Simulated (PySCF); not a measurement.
# C₃H₆F₂Ge: core binding energies at several levels of theory, part 3 of 3

PySCF 2.14.0. Atoms count from 0. The steps go on from the part before.

## 9. Core-electron binding energies: SCAN, X2C

What the job is given:

```
{"job": {"kind": "xps", "basis": "def2-TZVP"}, "charge": 0, "multiplicity": 1}
C     -0.945096     1.455200     0.176892
C     -0.380387     0.250424     0.048468
C     -1.126624    -0.949128    -0.446658
F     -0.725295    -2.072950     0.239344
Ge     1.502988    -0.003942     0.445467
F      2.202717    -0.669015    -1.014066
H     -2.010025     1.618840    -0.030815
H     -0.372369     2.335834     0.484048
H     -0.904984    -1.110301    -1.516258
H     -2.216774    -0.827598    -0.325162
H      1.797193    -1.015956     1.558504
H      2.173415     1.359528     0.683250
```

Method: delta-SCF UKS SCAN, def2-TZVP on the ionised atom, pcseg-1 elsewhere, spin-free X2C.

The program printed:

```text
ground state, core basis on atom 0 (C), 144 functions
  cycle   1  E = -2411.53720892  |g| = 7.08e-01
  cycle   2  E = -2411.29428456  |g| = 1.39e+00
  cycle   3  E = -2411.62435032  |g| = 1.87e-01
  cycle   4  E = -2411.63125571  |g| = 5.43e-02
  cycle   5  E = -2411.63184371  |g| = 1.31e-02
  cycle   6  E = -2411.63186911  |g| = 6.22e-03
  cycle   7  E = -2411.63188258  |g| = 1.83e-03
  cycle   8  E = -2411.63187769  |g| = 9.66e-04
  cycle   9  E = -2411.63188070  |g| = 2.83e-04
  E(ground) = -2411.76175780 Eh
hole in C 1s of atom 0
  cycle   1  E = -2400.35927050  |g| = 1.47e+00
  cycle   2  E = -2398.73742036  |g| = 2.04e+00
  cycle   3  E = -2400.64129557  |g| = 7.83e-01
  cycle   4  E = -2400.84374823  |g| = 4.41e-01
  cycle   5  E = -2400.91499724  |g| = 1.51e-01
  cycle   6  E = -2400.92574976  |g| = 2.94e-02
  cycle   7  E = -2400.92623059  |g| = 1.17e-02
  cycle   8  E = -2400.92629611  |g| = 6.94e-03
  cycle   9  E = -2400.92632628  |g| = 2.73e-03
  cycle  10  E = -2400.92633477  |g| = 1.82e-03
  cycle  11  E = -2400.92633797  |g| = 1.01e-03
  cycle  12  E = -2400.92633980  |g| = 4.70e-04
  E(ion) = -2401.05572955 Eh   <S^2> = 0.7847   hole on atom = 1.000   binding energy = 291.326 eV
ground state, core basis on atom 1 (C), 144 functions
  cycle   1  E = -2411.63445710  |g| = 3.15e-02
  cycle   2  E = -2411.63359318  |g| = 6.45e-02
  cycle   3  E = -2411.63471190  |g| = 7.00e-03
  cycle   4  E = -2411.63472176  |g| = 2.55e-03
  cycle   5  E = -2411.63472519  |g| = 1.22e-03
  cycle   6  E = -2411.63472453  |g| = 3.20e-04
  E(ground) = -2411.76510564 Eh
hole in C 1s of atom 1
  cycle   1  E = -2400.35785215  |g| = 1.48e+00
  cycle   2  E = -2399.00993306  |g| = 2.06e+00
  cycle   3  E = -2400.76652447  |g| = 6.26e-01
  cycle   4  E = -2400.86982850  |g| = 4.20e-01
  cycle   5  E = -2400.92283590  |g| = 1.23e-01
  cycle   6  E = -2400.92874320  |g| = 4.60e-02
  cycle   7  E = -2400.92972998  |g| = 1.03e-02
  cycle   8  E = -2400.92995442  |g| = 6.20e-03
  cycle   9  E = -2400.93011254  |g| = 4.49e-03
  cycle  10  E = -2400.93017087  |g| = 2.70e-03
  cycle  11  E = -2400.93019576  |g| = 1.71e-03
  cycle  12  E = -2400.93020568  |g| = 1.18e-03
  cycle  13  E = -2400.93020715  |g| = 5.75e-04
  cycle  14  E = -2400.93020814  |g| = 1.38e-04
  E(ion) = -2401.05955341 Eh   <S^2> = 0.8222   hole on atom = 1.000   binding energy = 291.313 eV
ground state, core basis on atom 2 (C), 144 functions
  cycle   1  E = -2411.63443857  |g| = 2.37e-02
  cycle   2  E = -2411.63419630  |g| = 3.91e-02
  cycle   3  E = -2411.63454088  |g| = 7.84e-03
  cycle   4  E = -2411.63455274  |g| = 3.36e-03
  cycle   5  E = -2411.63455914  |g| = 7.95e-04
  cycle   6  E = -2411.63455688  |g| = 2.97e-04
  E(ground) = -2411.76359589 Eh
hole in C 1s of atom 2
  cycle   1  E = -2400.30200190  |g| = 1.47e+00
  cycle   2  E = -2397.18331938  |g| = 2.46e+00
  cycle   3  E = -2400.42956615  |g| = 9.83e-01
  cycle   4  E = -2400.74529224  |g| = 4.76e-01
  cycle   5  E = -2400.83194710  |g| = 1.29e-01
  cycle   6  E = -2400.83729786  |g| = 6.27e-02
  cycle   7  E = -2400.83904928  |g| = 2.57e-02
  cycle   8  E = -2400.83937118  |g| = 5.39e-03
  cycle   9  E = -2400.83939123  |g| = 2.49e-03
  cycle  10  E = -2400.83939924  |g| = 2.22e-03
  cycle  11  E = -2400.83940255  |g| = 9.90e-04
  cycle  12  E = -2400.83940114  |g| = 5.83e-04
  cycle  13  E = -2400.83940400  |g| = 4.22e-04
  E(ion) = -2400.96844819 Eh   <S^2> = 0.7712   hole on atom = 1.000   binding energy = 293.751 eV
ground state, core basis on atom 3 (F), 144 functions
  cycle   1  E = -2411.67048508  |g| = 5.57e-02
  cycle   2  E = -2411.66992974  |g| = 7.82e-02
  cycle   3  E = -2411.67079377  |g| = 1.22e-02
  cycle   4  E = -2411.67081082  |g| = 4.46e-03
  cycle   5  E = -2411.67081662  |g| = 1.10e-03
  cycle   6  E = -2411.67081597  |g| = 2.04e-04
  E(ground) = -2411.80200878 Eh
hole in F 1s of atom 3
  cycle   1  E = -2385.32273328  |g| = 2.46e+00
  cycle   2  E = -2384.79328044  |g| = 2.08e+00
  cycle   3  E = -2385.87903097  |g| = 7.60e-01
  cycle   4  E = -2386.08823216  |g| = 4.11e-01
  cycle   5  E = -2386.16827883  |g| = 1.82e-01
  cycle   6  E = -2386.18541783  |g| = 6.14e-02
  cycle   7  E = -2386.18725648  |g| = 7.90e-03
  cycle   8  E = -2386.18726875  |g| = 7.18e-03
  cycle   9  E = -2386.18728432  |g| = 2.47e-03
  cycle  10  E = -2386.18728938  |g| = 7.94e-04
  cycle  11  E = -2386.18729284  |g| = 3.17e-04
  E(ion) = -2386.32419763 Eh   <S^2> = 0.7564   hole on atom = 1.000   binding energy = 693.287 eV
ground state, core basis on atom 5 (F), 144 functions
  cycle   1  E = -2411.66724997  |g| = 8.57e-02
  cycle   2  E = -2411.66510221  |g| = 1.43e-01
  cycle   3  E = -2411.66808781  |g| = 1.75e-02
  cycle   4  E = -2411.66813166  |g| = 8.09e-03
  cycle   5  E = -2411.66814104  |g| = 1.52e-03
  cycle   6  E = -2411.66814341  |g| = 3.73e-04
  E(ground) = -2411.80123945 Eh
hole in F 1s of atom 5
  cycle   1  E = -2385.35469297  |g| = 2.46e+00
  cycle   2  E = -2385.20883211  |g| = 1.90e+00
  cycle   3  E = -2386.11184849  |g| = 4.91e-01
  cycle   4  E = -2386.14593120  |g| = 3.70e-01
  cycle   5  E = -2386.23291585  |g| = 9.10e-02
  cycle   6  E = -2386.23657360  |g| = 4.86e-02
  cycle   7  E = -2386.23779230  |g| = 8.35e-03
  cycle   8  E = -2386.23781460  |g| = 5.90e-03
  cycle   9  E = -2386.23782760  |g| = 1.66e-03
  cycle  10  E = -2386.23782757  |g| = 4.02e-04
  E(ion) = -2386.37954935 Eh   <S^2> = 0.7561   hole on atom = 1.000   binding energy = 691.759 eV
```

Wall time 34 s (1 thread of Arm Neoverse V2, shared host); peak memory 0.53 GiB.

Binding energies by hole, beside the orbital energy of the ground state; the difference holds orbital relaxation and, for a density functional, its self-interaction error:

```csv
hole,stands for,environment,ΔSCF (eV),−ε (eV),⟨S²⟩
C1s on C0,C0,terminal =CH2 carbon,291.33,274.4,0.785
C1s on C1,C1,fully substituted alkene carbon,291.31,274.5,0.822
C1s on C2,C2,allylic sp3 CH2 bonded to F,293.75,276.0,0.771
F1s on F3,F3,fluorine on an sp3 carbon,693.29,666.6,0.756
F1s on F5,F5,fluorine bonded to Ge,691.76,665.6,0.756
```

## 10. Core-electron binding energies: SCAN, non-relativistic

Settings changed since step 9:

```diff
@@ -1,2 +1,2 @@
-{"job": {"kind": "xps", "basis": "def2-TZVP"}, "charge": 0, "multiplicity": 1}
+{"job": {"kind": "xps", "x2c": false}, "charge": 0, "multiplicity": 1}
 C     -0.945096     1.455200     0.176892
```

Level: delta-SCF UKS SCAN, pcX-2 on the ionised atom, pcseg-1 elsewhere, non-relativistic.

The program printed:

```text
ground state, core basis on atom 0 (C), 158 functions
  cycle   1  E = -2394.09798877  |g| = 7.25e-01
  cycle   2  E = -2393.85730469  |g| = 1.39e+00
  cycle   3  E = -2394.18893466  |g| = 1.94e-01
  cycle   4  E = -2394.19617169  |g| = 5.87e-02
  cycle   5  E = -2394.19686512  |g| = 1.42e-02
  cycle   6  E = -2394.19689830  |g| = 6.50e-03
  cycle   7  E = -2394.19690838  |g| = 2.22e-03
  cycle   8  E = -2394.19690738  |g| = 9.80e-04
  cycle   9  E = -2394.19690817  |g| = 3.11e-04
  E(ground) = -2394.32454283 Eh
hole in C 1s of atom 0
  cycle   1  E = -2382.92600211  |g| = 1.50e+00
  cycle   2  E = -2381.31970207  |g| = 2.17e+00
  cycle   3  E = -2383.27425996  |g| = 7.17e-01
  cycle   4  E = -2383.41972715  |g| = 4.76e-01
  cycle   5  E = -2383.50109482  |g| = 1.38e-01
  cycle   6  E = -2383.50957255  |g| = 2.46e-02
  cycle   7  E = -2383.50986385  |g| = 9.88e-03
  cycle   8  E = -2383.50991816  |g| = 5.35e-03
  cycle   9  E = -2383.50993546  |g| = 3.12e-03
  cycle  10  E = -2383.50994363  |g| = 1.51e-03
  cycle  11  E = -2383.50994468  |g| = 6.54e-04
  cycle  12  E = -2383.50994674  |g| = 3.48e-04
  E(ion) = -2383.63743075 Eh   <S^2> = 0.7883   hole on atom = 1.000   binding energy = 290.811 eV
ground state, core basis on atom 1 (C), 158 functions
  cycle   1  E = -2394.19904934  |g| = 4.74e-02
  cycle   2  E = -2394.19830334  |g| = 6.03e-02
  cycle   3  E = -2394.19911235  |g| = 2.43e-02
  cycle   4  E = -2394.19926660  |g| = 5.62e-03
  cycle   5  E = -2394.19927422  |g| = 1.43e-03
  cycle   6  E = -2394.19927807  |g| = 3.80e-04
  E(ground) = -2394.32737453 Eh
hole in C 1s of atom 1
  cycle   1  E = -2382.92624023  |g| = 1.52e+00
  cycle   2  E = -2381.63052354  |g| = 2.18e+00
  cycle   3  E = -2383.39791913  |g| = 5.41e-01
  cycle   4  E = -2383.45318509  |g| = 4.28e-01
  cycle   5  E = -2383.50960710  |g| = 1.13e-01
  cycle   6  E = -2383.51414275  |g| = 4.29e-02
  cycle   7  E = -2383.51497808  |g| = 1.17e-02
  cycle   8  E = -2383.51517462  |g| = 6.04e-03
  cycle   9  E = -2383.51527997  |g| = 4.55e-03
  cycle  10  E = -2383.51534877  |g| = 2.64e-03
  cycle  11  E = -2383.51537097  |g| = 1.46e-03
  cycle  12  E = -2383.51537806  |g| = 1.56e-03
  cycle  13  E = -2383.51538175  |g| = 4.11e-04
  E(ion) = -2383.64270146 Eh   <S^2> = 0.8241   hole on atom = 1.000   binding energy = 290.745 eV
ground state, core basis on atom 2 (C), 158 functions
  cycle   1  E = -2394.19972914  |g| = 4.11e-02
  cycle   2  E = -2394.19961290  |g| = 2.83e-02
  cycle   3  E = -2394.19961147  |g| = 2.72e-02
  cycle   4  E = -2394.19979324  |g| = 5.61e-03
  cycle   5  E = -2394.19980218  |g| = 8.63e-04
  cycle   6  E = -2394.19979991  |g| = 3.45e-04
  E(ground) = -2394.32670740 Eh
hole in C 1s of atom 2
  cycle   1  E = -2382.86828995  |g| = 1.50e+00
  cycle   2  E = -2379.67323818  |g| = 2.63e+00
  cycle   3  E = -2383.06452682  |g| = 9.27e-01
  cycle   4  E = -2383.33622544  |g| = 4.70e-01
  cycle   5  E = -2383.41467134  |g| = 1.22e-01
  cycle   6  E = -2383.41897819  |g| = 5.95e-02
  cycle   7  E = -2383.42066258  |g| = 2.48e-02
  cycle   8  E = -2383.42096993  |g| = 6.14e-03
  cycle   9  E = -2383.42099762  |g| = 2.15e-03
  cycle  10  E = -2383.42100093  |g| = 1.44e-03
  cycle  11  E = -2383.42100499  |g| = 7.82e-04
  cycle  12  E = -2383.42100351  |g| = 5.34e-04
  cycle  13  E = -2383.42100564  |g| = 4.52e-04
  E(ion) = -2383.54825541 Eh   <S^2> = 0.7725   hole on atom = 1.000   binding energy = 293.297 eV
ground state, core basis on atom 3 (F), 158 functions
  cycle   1  E = -2394.23693481  |g| = 6.16e-02
  cycle   2  E = -2394.23670888  |g| = 5.00e-02
  cycle   3  E = -2394.23696009  |g| = 3.00e-02
  cycle   4  E = -2394.23707895  |g| = 5.00e-03
  cycle   5  E = -2394.23708596  |g| = 1.15e-03
  cycle   6  E = -2394.23708716  |g| = 4.22e-04
  E(ground) = -2394.36670137 Eh
hole in F 1s of atom 3
  cycle   1  E = -2367.91399854  |g| = 2.57e+00
  cycle   2  E = -2367.35106308  |g| = 2.34e+00
  cycle   3  E = -2368.53628266  |g| = 7.11e-01
  cycle   4  E = -2368.68115803  |g| = 4.52e-01
  cycle   5  E = -2368.78769018  |g| = 1.65e-01
  cycle   6  E = -2368.80144851  |g| = 6.43e-02
  cycle   7  E = -2368.80349296  |g| = 7.81e-03
  cycle   8  E = -2368.80349806  |g| = 7.13e-03
  cycle   9  E = -2368.80351849  |g| = 2.40e-03
  cycle  10  E = -2368.80352353  |g| = 8.08e-04
  cycle  11  E = -2368.80352530  |g| = 3.24e-04
  E(ion) = -2368.93861958 Eh   <S^2> = 0.7571   hole on atom = 1.000   binding energy = 691.933 eV
ground state, core basis on atom 5 (F), 158 functions
  cycle   1  E = -2394.23396124  |g| = 8.88e-02
  cycle   2  E = -2394.23234217  |g| = 1.26e-01
  cycle   3  E = -2394.23462974  |g| = 2.35e-02
  cycle   4  E = -2394.23468523  |g| = 1.24e-02
  cycle   5  E = -2394.23470930  |g| = 2.18e-03
  cycle   6  E = -2394.23471061  |g| = 5.19e-04
  cycle   7  E = -2394.23471001  |g| = 2.05e-04
  E(ground) = -2394.36615872 Eh
hole in F 1s of atom 5
  cycle   1  E = -2367.94733585  |g| = 2.58e+00
  cycle   2  E = -2367.78061820  |g| = 2.17e+00
  cycle   3  E = -2368.75795543  |g| = 4.35e-01
  cycle   4  E = -2368.75133744  |g| = 3.93e-01
  cycle   5  E = -2368.85188109  |g| = 7.70e-02
  cycle   6  E = -2368.85421357  |g| = 5.00e-02
  cycle   7  E = -2368.85550125  |g| = 8.63e-03
  cycle   8  E = -2368.85552803  |g| = 5.66e-03
  cycle   9  E = -2368.85553820  |g| = 1.64e-03
  cycle  10  E = -2368.85553920  |g| = 3.71e-04
  E(ion) = -2368.99474399 Eh   <S^2> = 0.7568   hole on atom = 1.000   binding energy = 690.391 eV
```

It took 38 s on 1 thread of Arm Neoverse V2, shared host; peak memory 0.59 GiB.

The holes in one table. −ε is the ground-state orbital energy:

```csv
hole,stands for,environment,ΔSCF (eV),−ε (eV),⟨S²⟩
C1s on C0,C0,terminal =CH2 carbon,290.81,274.4,0.788
C1s on C1,C1,fully substituted alkene carbon,290.74,274.4,0.824
C1s on C2,C2,allylic sp3 CH2 bonded to F,293.30,276.0,0.772
F1s on F3,F3,fluorine on an sp3 carbon,691.93,666.0,0.757
F1s on F5,F5,fluorine bonded to Ge,690.39,665.0,0.757
```

## 11. Summary of results

What follows sums up all 3 parts.

| quantity | value |
| --- | --- |
| point group | C1 |
| rotational constants (main isotopes) | 3.05, 1.79, 1.36 GHz |
| C1s binding energies, SCAN/pcX-2 | C2 293.40, C0 290.91, C1 290.86 eV |
| F1s binding energies, SCAN/pcX-2 | F3 692.57, F5 690.99 eV |
| C1s binding energies, B3LYP/pcX-2 | C2 293.49, C0 291.05, C1 290.93 eV |
| F1s binding energies, B3LYP/pcX-2 | F3 692.26, F5 690.71 eV |
| C1s binding energies, PBE0/pcX-2 | C2 292.93, C0 290.51, C1 290.45 eV |
| F1s binding energies, PBE0/pcX-2 | F3 691.68, F5 690.08 eV |
| C1s binding energies, PBE/pcX-2 | C2 292.42, C0 290.06, C1 290.04 eV |
| F1s binding energies, PBE/pcX-2 | F3 691.42, F5 689.87 eV |
| F1s binding energies, HF/pcX-2 | F3 691.67, F5 690.10 eV |
| C1s binding energies, HF/pcX-2 (standing for 1 of 3 atoms) | C2 293.55 eV |
| C1s binding energies, SCAN/pcX-1 | C2 293.39, C0 290.94, C1 290.88 eV |
| F1s binding energies, SCAN/pcX-1 | F3 692.68, F5 691.17 eV |
| C1s binding energies, SCAN/def2-TZVP | C2 293.75, C0 291.33, C1 291.31 eV |
| F1s binding energies, SCAN/def2-TZVP | F3 693.29, F5 691.76 eV |
| C1s binding energies, SCAN/pcX-2, non-relativistic | C2 293.30, C0 290.81, C1 290.74 eV |
| F1s binding energies, SCAN/pcX-2, non-relativistic | F3 691.93, F5 690.39 eV |

In words: Single values in the summary come from the first sound run of each kind (SCAN/pcX-2), which need not be the best level. The start of the PBE0/def2-SVP relaxation was shaken at random by about 0.01 Å, so part of the energy gained, and of the first lengths quoted, undoes that. The optimisation took 11 steps and gained 0.209 eV; among the close pairs (by a distance rule), C0–C1 changed most, from 1.293 to 1.337 Å. No frequency check was run at this level, so the end point may be a saddle. At SCAN/pcX-2: The C1s levels kept as sound span 2.54 eV, from C1 (fully substituted alkene carbon) up to C2 (allylic sp3 CH2 bonded to F). At SCAN/pcX-2: The F1s levels kept as sound span 1.58 eV, from F5 (fluorine bonded to Ge) up to F3 (fluorine on an sp3 carbon). At PBE0/pcX-2: The C1s levels kept as sound span 2.48 eV, from C1 (fully substituted alkene carbon) up to C2 (allylic sp3 CH2 bonded to F). At SCAN/pcX-1: F3 (fluorine on an sp3 carbon) binds its F1s electron 1.51 eV more tightly than F5 (fluorine bonded to Ge). At SCAN/def2-TZVP: The F1s levels kept as sound span 1.53 eV, from F5 (fluorine bonded to Ge) up to F3 (fluorine on an sp3 carbon).
